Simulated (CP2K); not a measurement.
# CH5FSiTe (SMILES F[SiH2]C[TeH]): GFN2-xTB, part 2 of 2

CP2K 2026.2. Earlier steps stand in the parts before.

### 3 The doublet anion at the same level

calc.inp

```
&GLOBAL
  PROJECT calc
  RUN_TYPE ENERGY_FORCE
  PRINT_LEVEL MEDIUM
&END GLOBAL

&FORCE_EVAL
  METHOD QUICKSTEP
  &DFT
    CHARGE -1
    MULTIPLICITY 2
    UKS T
    &QS
      METHOD XTB
      EPS_DEFAULT 1.0E-10
      &XTB
        GFN_TYPE TBLITE
        &TBLITE
          METHOD GFN2
        &END TBLITE
        CHECK_ATOMIC_CHARGES F
      &END XTB
    &END QS
    ! cluster boundary conditions
    &POISSON
      PERIODIC NONE
      POISSON_SOLVER ANALYTIC
    &END POISSON
    ! self-consistent field
    &SCF
      SCF_GUESS ATOMIC
      EPS_SCF 1.0E-06
      MAX_SCF 150
      ADDED_MOS 4
      &DIAGONALIZATION
        ALGORITHM STANDARD
      &END DIAGONALIZATION
      &MIXING
        METHOD DIRECT_P_MIXING
        ALPHA 0.4
      &END MIXING
      &SMEAR ON
        METHOD FERMI_DIRAC
        ELECTRONIC_TEMPERATURE [K] 300
      &END SMEAR
    &END SCF
    &PRINT
      &MOMENTS
        PERIODIC F
        REFERENCE COM
        MAX_MOMENT 1
      &END MOMENTS
      &MO ON
        ENERGIES T
        OCCUPATION_NUMBERS T
        NDIGITS 6
        &EACH
          QS_SCF 0
        &END EACH
        ADD_LAST NUMERIC
      &END MO
      &HIRSHFELD OFF
      &END HIRSHFELD
    &END PRINT
  &END DFT
  &SUBSYS
    &CELL
      ABC [angstrom] 13.1 14.4 12.3
      PERIODIC NONE
    &END CELL
    &COORD
      F      4.977990     7.779180     7.288115
      Si     6.133760     8.246500     6.266875
      C      7.352730     6.815070     6.136265
      Te     6.395770     4.983170     5.460165
      H      5.444400     8.497560     5.011885
      H      6.729300     9.416830     6.895775
      H      7.849110     6.614770     7.080075
      H      8.122010     7.021020     5.400555
      H      5.297560     5.018200     6.676865
    &END COORD
  &END SUBSYS
  ! extra output
  &PRINT
    &FORCES ON
    &END FORCES
  &END PRINT
&END FORCE_EVAL
```

Started as:

```sh
$ OMP_NUM_THREADS=1 cp2k.psmp -i calc.inp -o calc.out
```

Output:

```text
CP2K| version string:                                       CP2K version 2026.2
 CP2K| Input file name                                                  calc.inp

 GLOBAL| Basis set file name                                           BASIS_SET
 GLOBAL| Potential file name                                           POTENTIAL
 GLOBAL| Coordinate file name                                      __STD_INPUT__
 GLOBAL| Method name                                                        CP2K
 GLOBAL| Project name                                                       calc
 GLOBAL| Run type                                                   ENERGY_FORCE
 GLOBAL| FFT library                                                       FFTW3
 GLOBAL| Diagonalization library                                       ScaLAPACK
 GLOBAL| Global print level                                               MEDIUM
 GLOBAL| Total number of message passing processes                             1
 GLOBAL| Number of threads for this process                                    1
 GLOBAL| CPU model name                                                  UNKNOWN

 CELL| Volume [angstrom^3]:                                          2320.272000
 CELL| Vector a [angstrom]:      13.100     0.000     0.000   |a| =    13.100000
 CELL| Vector b [angstrom]:       0.000    14.400     0.000   |b| =    14.400000
 CELL| Vector c [angstrom]:       0.000     0.000    12.300   |c| =    12.300000
 CELL| Angle (b,c), alpha [degree]:                                    90.000000
 CELL| Angle (a,c), beta  [degree]:                                    90.000000
 CELL| Angle (a,b), gamma [degree]:                                    90.000000
 CELL| Numerically orthorhombic:                                             YES
 CELL| Periodicity                                                          NONE

 GENERATE|  Preliminary Number of Bonds generated:                             0
 GENERATE|  Achieved consistency in connectivity generation.

                  #####   #####        #     #   #     #       #
                 #     # #     #      #    ##### #     #   # #####  ####
                 #     # #           #       #   ###   #       #   #    #
                 #     #  #####     #        #   #  #  #   #   #   ######
                 #   # #       #   #         #   #   # #   #   #   #
                 #    #  #     #  #          #   #  #  # # #   #    #   #
                  #### #  #####  #           #   ###   ##  #   #     ###

                                   GFN2-xTB
                                 Version 0.0

 xTB| Parameter file                                             xTB1_parameters
 xTB| Basis expansion STO-NG                                                   6
 xTB| Basis expansion STO-NG for Hydrogen                                      4
 xTB| Repulsive pair potential accuracy                               0.1000E-09
 xTB| Repulsive enhancement factor                                      0.000000
 xTB| Halogen interaction potential                                            T
 xTB| Halogen interaction potential cutoff radius                         20.000
 xTB| Nonbonded interactions                                                   F
 xTB| vdW potential type:                                              DFTD3(BJ)
 xTB| D3 Dispersion: Parameter                                         dftd3.dat
 xTB| Huckel constants ks kp kd                        1.850     2.250     2.000
 xTB| Huckel constants ksp k2sh                                  2.080     2.850
 xTB| Mataga-Nishimoto exponent                                            2.000
 xTB| Repulsion potential exponent                                         1.500
 xTB| Coordination number scaling kcn(s) kcn(p) kc     0.006    -0.003    -0.005
 xTB| Electronegativity scaling                                           -0.007
 xTB| Halogen potential scaling kxr kx2                          1.300     0.440
 xTB| SCC mixer:                                                       AUTO
 xTB| tblite accuracy:                                                 1.000E+00
 xTB| tblite SCC mixer damping:                                            0.400
 xTB| tblite SCC mixer iterations:                                           250
 xTB| tblite SCC mixer memory:                                               250
 xTB| tblite SCC mixer solver:                                         GVD
 xTB| tblite SCC mixer omega0:                                         1.000E-02
 xTB| tblite SCC mixer min weight:                                     1.000E+00
 xTB| tblite SCC mixer max weight:                                     1.000E+05
 xTB| tblite SCC mixer weight factor:                                  1.000E-02

 ATOMIC KIND INFORMATION

  1. Atomic kind: F                                     Number of atoms:       1

     Orbital Basis Set                                                 F _STO-4G

       Number of orbital shell sets:                                           2
       Number of orbital shells:                                               2
       Number of primitive Cartesian functions:                                8
       Number of Cartesian basis functions:                                    4
       Number of spherical basis functions:                                    4
       Norm type:                                                              3

     AE Potential information for                                       Fluorine
       Gaussian exponent of the core charge distribution:               3.858025
       Electronic configuration (s p d ...):                       2   5   0   0

[... 139 lines left out ...]
  Step     Update method      Time    Convergence         Total energy    Change
[... 31 lines left out ...]
  *** SCF run converged in    29 steps ***

  Core Hamiltonian energy:                                    -14.57245935201047
  Repulsive potential energy:                                   0.08919239172461
  Electrostatic energy:                                         0.11173079123967
  Self-consistent dispersion energy:                           -0.00822160129819
  Non-self consistent dispersion energy:                        0.00000351719075
  Correction for halogen bonding:                               0.00000000000000
  Electronic entropic energy:                                  -0.00009117605352
  Fermi energy:                                                 0.01590660013335

  Total energy:                                               -14.38226190561413
  Total energy (extrapolated to T->0):                        -14.38221631758737

 MULLIKEN POPULATION ANALYSIS

 # Atom  Element  Kind  Atomic population (alpha,beta)   Net charge  Spin moment
      1   F          1           3.675582     3.677059    -0.352641    -0.001477
      2   Si         2           1.971987     1.613853     0.414159     0.358134
      3   C          3           2.183707     2.022145    -0.205853     0.161562
[... 5 lines of this table left out ...]
      9   H          5           0.576314     0.563725    -0.140039     0.012589
 # Total charge and spin        13.991719    13.008281    -1.000000

 TB_DIPOLE| Dipole type                                             non-periodic
 TB_DIPOLE| Ref. Point [Bohr]      11.87607207      11.17630743      11.00123113
 TB_DIPOLE| Moment [a.u.]           0.08664374      -1.99398434      -1.18121229
 TB_DIPOLE| Moment [Debye]          0.22022639      -5.06820217      -3.00234188
 TB_DIPOLE| Derivative [a.u.]       0.00000000       0.00000000       0.00000000

 MO| ALPHA EIGENVALUES AND OCCUPATION NUMBERS
 MO|
 MO|  Index      Eigenvalue [a.u.]        Eigenvalue [eV]             Occupation
 MO|      1              -0.640147             -17.419291               1.000000
 MO|      2              -0.566963             -15.427840               1.000000
 MO|      3              -0.469440             -12.774102               1.000000
[... 27 lines of this table left out ...]
 MO|     31               1.103377              30.024413               0.000000
 MO| Sum:                                                              13.991719
 MO| E(Fermi):            0.015907 a.u.          0.432841 eV

 MO| BETA EIGENVALUES AND OCCUPATION NUMBERS
 MO|
 MO|  Index      Eigenvalue [a.u.]        Eigenvalue [eV]             Occupation
 MO|      1              -0.637891             -17.357909               1.000000
 MO|      2              -0.557698             -15.175724               1.000000
 MO|      3              -0.465347             -12.662724               1.000000
[... 13 lines of this table left out ...]
 MO|     17               0.087278               2.374950               0.000000
 MO| Sum:                                                              13.008281
 MO| E(Fermi):            0.015907 a.u.          0.432841 eV

 ENERGY| Total FORCE_EVAL ( QS ) energy [hartree]            -14.382261905614131

 FORCES| Atomic forces [hartree/bohr]
 FORCES|   Atom     x               y               z               |f|
 FORCES|      1 -1.35434633E-02 -5.46627383E-03  1.69202492E-02   2.23517423E-02
 FORCES|      2  3.45213685E-02  1.57433602E-03 -1.05015056E-02   3.61176554E-02
 FORCES|      3 -9.96088359E-03  3.99209579E-02  1.62361526E-02   4.42325077E-02
[... 6 lines of this table left out ...]
 FORCES| Sum    -2.77555756E-17  3.46944695E-17  7.63278329E-17
 FORCES| Total atomic force                                       8.83177008E-17

 MEMORY| Estimated peak process memory [MiB]                                 140

 -------------------------------------------------------------------------------
 ----                             MULTIGRID INFO                            ----
 -------------------------------------------------------------------------------
 total grid count     :          1722              cutoff [a.u.]            1.00

 -------------------------------------------------------------------------------
 -                                                                             -
 -                                T I M I N G                                  -
 -                                                                             -
 -------------------------------------------------------------------------------
 SUBROUTINE                       CALLS  ASD         SELF TIME        TOTAL TIME
                                MAXIMUM       AVERAGE  MAXIMUM  AVERAGE  MAXIMUM
 CP2K                                 1  1.0    0.004    0.004    0.168    0.168
 qs_forces                            1  2.0    0.000    0.000    0.156    0.156
 qs_energies                          1  3.0    0.000    0.000    0.151    0.151
 scf_env_do_scf                       1  4.0    0.000    0.000    0.143    0.143
 scf_env_do_scf_inner_loop           29  5.0    0.016    0.016    0.143    0.143
 qs_scf_new_mos                      29  6.0    0.001    0.001    0.096    0.096
 cp_dbcsr_plus_fm_fm_t               62  7.9    0.001    0.001    0.052    0.052
 calculate_dm_sparse                 60  7.0    0.000    0.000    0.051    0.051
 dbcsr_multiply_generic              62  8.9    0.002    0.002    0.039    0.039
 rebuild_ks_matrix                   30  6.9    0.000    0.000    0.024    0.024
 build_tblite_ks_matrix              30  7.9    0.021    0.021    0.024    0.024
 qs_ks_update_qs_env                 29  6.0    0.000    0.000    0.023    0.023
 copy_dbcsr_to_fm                   116  7.5    0.001    0.001    0.020    0.020
 make_m2s                           124  9.9    0.001    0.001    0.019    0.019
 dbcsr_complete_redistribute        239  9.2    0.010    0.010    0.017    0.017
 -------------------------------------------------------------------------------

 -------------------------------------------------------------------------------
```

Run time: 0.58 s. Hardware: 1 thread of Arm Neoverse N1, shared host; peak memory 0.14 GiB.

### 4 Outcome

This closing draws on all 2 parts.

Level: GFN2-xTB.

```
                                                   quantity         value
                             singlet CH5FSiTe: total energy  -14.28369 Eh
singlet CH5FSiTe: dipole moment (from atomic charges alone)        1.23 D
                              singlet CH5FSiTe: HOMO energy      -9.58 eV
                              singlet CH5FSiTe: LUMO energy      -5.72 eV
                            singlet CH5FSiTe: HOMO–LUMO gap       3.86 eV
                 singlet CH5FSiTe: largest force on an atom    0.020 eV/Å
                                doublet anion: total energy  -14.38226 Eh
          doublet anion: HOMO energy (highest over α and β)       0.31 eV
           doublet anion: LUMO energy (lowest over α and β)       0.56 eV
                    doublet anion: largest force on an atom    4.250 eV/Å
          vertical electron affinity (to the doublet anion)      2.682 eV
```

**Reading.** A minimal valence basis can't be trusted even for the sign of an electron affinity. xTB total energies overstate such differences by several eV unless an empirical shift is taken off; none is applied here. The dipole (singlet CH5FSiTe) comes from point charges on the atoms alone, without atomic dipoles, so it is partial. The HOMO (doublet anion) lies at positive energy, 0.31 eV: the electron is unbound at this level or held by a compact basis; values depend on the basis.
